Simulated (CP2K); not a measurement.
# GFN1-xTB run of BHBrClO (SMILES OB(Cl)Br)

Aim: the energy difference between two shapes of BHBrClO at GFN1-xTB, from 2 runs. 

The calculation is run with CP2K 2026.2.

4 further runs of the same task are left out: 1 that didn't finish, 3 set aside as unsound or not needed.

## (1) The structure to begin with

BHBrClO: 5 atoms, total charge 0, spin state singlet. As SMILES, `OB(Cl)Br`. The shape is that of a GFN2-xTB optimisation. This is one conformer, not always the lowest.

Bond lengths: O1–B2 1.324 Å, B2–Cl3 1.726 Å, B2–Br4 1.902 Å, O1–H5 0.960 Å. Angles: O1–B2–Cl3 118.3°, O1–B2–Br4 121.3°, Cl3–B2–Br4 120.3°, B2–O1–H5 121.8°.

## (2) Energy and forces at GFN1-xTB

molecule.xyz reads:

```xyz
5

O      0.862650     0.484100     0.410420
B     -0.217990    -0.218200     0.106040
Cl    -0.871760    -1.275010     1.304010
Br    -1.040770    -0.077080    -1.603150
H      1.267870     1.086190    -0.217320
```

molecule.inp reads:

```
&FORCE_EVAL
  METHOD QS
  &DFT
    CHARGE 0
    MULTIPLICITY 1
    &QS
      METHOD XTB
      EPS_DEFAULT 1.0E-10
      &XTB
        GFN_TYPE TBLITE
        &TBLITE
          METHOD GFN1
        &END TBLITE
        CHECK_ATOMIC_CHARGES F
      &END XTB
    &END QS
    ! cluster boundary conditions
    &POISSON
      PERIODIC NONE
      POISSON_SOLVER ANALYTIC
    &END POISSON
    &SCF
      SCF_GUESS ATOMIC
      EPS_SCF 1.0E-06
      MAX_SCF 150
      ADDED_MOS 2
      &DIAGONALIZATION
        ALGORITHM STANDARD
      &END DIAGONALIZATION
      &MIXING
        METHOD DIRECT_P_MIXING
        ALPHA 0.4
      &END MIXING
      &SMEAR ON
        METHOD FERMI_DIRAC
        ELECTRONIC_TEMPERATURE [K] 300
      &END SMEAR
    &END SCF
    &PRINT
      &MOMENTS
        PERIODIC F
        REFERENCE COM
        MAX_MOMENT 1
      &END MOMENTS
      &MO ON
        ENERGIES T
        OCCUPATION_NUMBERS T
        NDIGITS 6
        &EACH
          QS_SCF 0
        &END EACH
        ADD_LAST NUMERIC
      &END MO
      &HIRSHFELD OFF
      &END HIRSHFELD
    &END PRINT
  &END DFT
  ! structure
  &SUBSYS
    ! box in angstrom
    &CELL
      ABC [angstrom] 10.3 10.4 10.9
      PERIODIC NONE
    &END CELL
    &TOPOLOGY
      COORD_FILE_NAME molecule.xyz
      COORD_FILE_FORMAT XYZ
      &CENTER_COORDINATES
      &END CENTER_COORDINATES
    &END TOPOLOGY
  &END SUBSYS
  ! extra output
  &PRINT
    &FORCES ON
    &END FORCES
  &END PRINT
&END FORCE_EVAL
&GLOBAL
  PROJECT molecule
  RUN_TYPE ENERGY_FORCE
  PRINT_LEVEL MEDIUM
&END GLOBAL
```

Command:

```console
$ OMP_NUM_THREADS=1 cp2k.psmp -i molecule.inp -o molecule.out
```

The log of the run:

```text
CP2K| version string:                                       CP2K version 2026.2
[...]
 GLOBAL| Method name                                                        CP2K
[...]
 GLOBAL| Run type                                                   ENERGY_FORCE
[...]
                             - Atoms:                                          5
[...]
                             - Spherical basis functions:                     28
[...]
 Number of electrons:                                                         24
[...]
  *** SCF run converged in    13 steps ***
[...]
  Fermi energy:                                                -0.26343720108782
[...]
 TB_DIPOLE| Moment [Debye]          0.93866431       1.34505307      -1.34542649
 TB_DIPOLE| Derivative [a.u.]       0.00000000       0.00000000       0.00000000
[...]
 ENERGY| Total FORCE_EVAL ( QS ) energy [hartree]            -14.891164231625089
 FORCES| Atomic forces [hartree/bohr]
 FORCES|   Atom     x               y               z               |f|
 FORCES|      1  1.58739394E-02  9.66195591E-03  5.86816973E-03   1.94877079E-02
 FORCES|      2  2.23561523E-03 -3.06798410E-03  1.05327802E-02   1.11959797E-02
 FORCES|      3 -4.68680593E-03 -8.39011804E-03  1.03674919E-02   1.41366587E-02
 FORCES|      4 -1.16176070E-02  2.81026049E-03 -2.59322365E-02   2.85542860E-02
 FORCES|      5 -1.80514167E-03 -1.01411427E-03 -8.36205361E-04   2.23298088E-03
 FORCES| Sum    -2.16840434E-18 -3.29597460E-17 -1.22298005E-16
 FORCES| Total atomic force                                       1.26680105E-16
[...]
```

It took 0.46 s on 1 thread of Arm Neoverse N1, shared host; peak memory 0.14 GiB.

## (3) The distorted shape, same level

molecule.xyz reads:

```xyz
5

O      0.889679     0.446279     0.410068
B     -0.215215    -0.204275     0.099707
Cl    -0.861750    -1.296449     1.280614
Br    -1.013906    -0.087861    -1.630593
H      1.245101     1.084008    -0.232472
```

mol.inp reads:

```
&GLOBAL
 PROJECT mol
 RUN_TYPE ENERGY_FORCE
 PRINT_LEVEL MEDIUM
&END GLOBAL

&FORCE_EVAL
 METHOD QS
 &DFT
  &QS
   METHOD XTB
   EPS_DEFAULT 1.0E-10
   &XTB
    GFN_TYPE TBLITE
    &TBLITE
     METHOD GFN1
    &END TBLITE
    CHECK_ATOMIC_CHARGES F
   &END XTB
  &END QS
  &POISSON
   PERIODIC NONE
   POISSON_SOLVER ANALYTIC
  &END POISSON
  &SCF
   SCF_GUESS ATOMIC
   EPS_SCF 1.0E-06
   MAX_SCF 150
   ADDED_MOS 2
   &DIAGONALIZATION
    ALGORITHM STANDARD
   &END DIAGONALIZATION
   &MIXING
    METHOD DIRECT_P_MIXING
    ALPHA 0.4
   &END MIXING
   &SMEAR ON
    METHOD FERMI_DIRAC
    ELECTRONIC_TEMPERATURE [K] 300
   &END SMEAR
  &END SCF
  &PRINT
   &MOMENTS
    PERIODIC F
    REFERENCE COM
    MAX_MOMENT 1
   &END MOMENTS
   &MO ON
    ENERGIES T
    OCCUPATION_NUMBERS T
    NDIGITS 6
    &EACH
     QS_SCF 0
    &END EACH
    ADD_LAST NUMERIC
   &END MO
   &HIRSHFELD OFF
   &END HIRSHFELD
  &END PRINT
 &END DFT
 &SUBSYS
  &CELL
   ABC 10.3 10.4 10.9
   PERIODIC NONE
  &END CELL
  &TOPOLOGY
   COORD_FILE_NAME molecule.xyz
   COORD_FILE_FORMAT XYZ
   &CENTER_COORDINATES
   &END CENTER_COORDINATES
  &END TOPOLOGY
 &END SUBSYS
 &PRINT
  &FORCES ON
  &END FORCES
 &END PRINT
&END FORCE_EVAL
```

Command:

```console
$ OMP_NUM_THREADS=1 cp2k.psmp -i mol.inp > mol.out 2>&1
```

The log of the run:

```text
CP2K| version string:                                       CP2K version 2026.2
[...]
 GLOBAL| Method name                                                        CP2K
[...]
 GLOBAL| Run type                                                   ENERGY_FORCE
[...]
                             - Atoms:                                          5
[...]
                             - Spherical basis functions:                     28
[...]
 Number of electrons:                                                         24
[...]
  *** SCF run converged in    13 steps ***
[...]
  Fermi energy:                                                -0.26499089406794
[...]
 TB_DIPOLE| Moment [Debye]          0.84064483       1.52841473      -1.35581617
 TB_DIPOLE| Derivative [a.u.]       0.00000000       0.00000000       0.00000000
[...]
 ENERGY| Total FORCE_EVAL ( QS ) energy [hartree]            -14.891088294289515
 FORCES| Atomic forces [hartree/bohr]
 FORCES|   Atom     x               y               z               |f|
 FORCES|      1  2.02094878E-02  2.19882664E-02 -4.01456361E-03   3.01334362E-02
 FORCES|      2 -2.62697927E-03 -1.21259877E-02  9.92128726E-03   1.58862374E-02
 FORCES|      3 -5.08309098E-03 -6.17985325E-03  8.28921054E-03   1.15212591E-02
 FORCES|      4 -9.67648088E-03  3.97383737E-03 -2.14589844E-02   2.38728649E-02
 FORCES|      5 -2.82293662E-03 -7.65626280E-03  7.26305024E-03   1.09242496E-02
 FORCES| Sum     1.04517089E-16 -2.60208521E-18 -2.49800181E-16
 FORCES| Total atomic force                                       2.70796461E-16
[...]
```

Wall time 0.44 s (1 thread of Arm Neoverse N1, shared host); peak memory 0.14 GiB.

## (4) Results

At GFN1-xTB:

| quantity | value |
| --- | --- |
| first shape: total energy | -14.89116 Eh |
| first shape: dipole moment (from atomic charges alone) | 2.12 D |
| first shape: HOMO energy | -11.88 eV |
| first shape: LUMO energy | -6.27 eV |
| first shape: HOMO–LUMO gap | 5.61 eV |
| first shape: largest force on an atom | 1.468 eV/Å |
| distorted shape: total energy | -14.89109 Eh |
| distorted shape: dipole moment (from atomic charges alone) | 2.21 D |
| distorted shape: HOMO energy | -11.90 eV |
| distorted shape: LUMO energy | -6.31 eV |
| distorted shape: HOMO–LUMO gap | 5.59 eV |
| distorted shape: largest force on an atom | 1.550 eV/Å |
| energy change with the atoms displaced | 0.002 eV |

In words: With the atoms displaced the energy rises by 0.00 eV (0.0 kcal/mol). The first shape isn't relaxed at this level, so the change isn't measured from a minimum. The largest force (first shape) is 1.47 eV/Å: the shape isn't a stationary point for this species at this level. The dipole (first shape) comes from point charges on the atoms alone, without atomic dipoles, so it is partial. The dipole (distorted shape) comes from point charges on the atoms alone, without atomic dipoles, so it is partial.
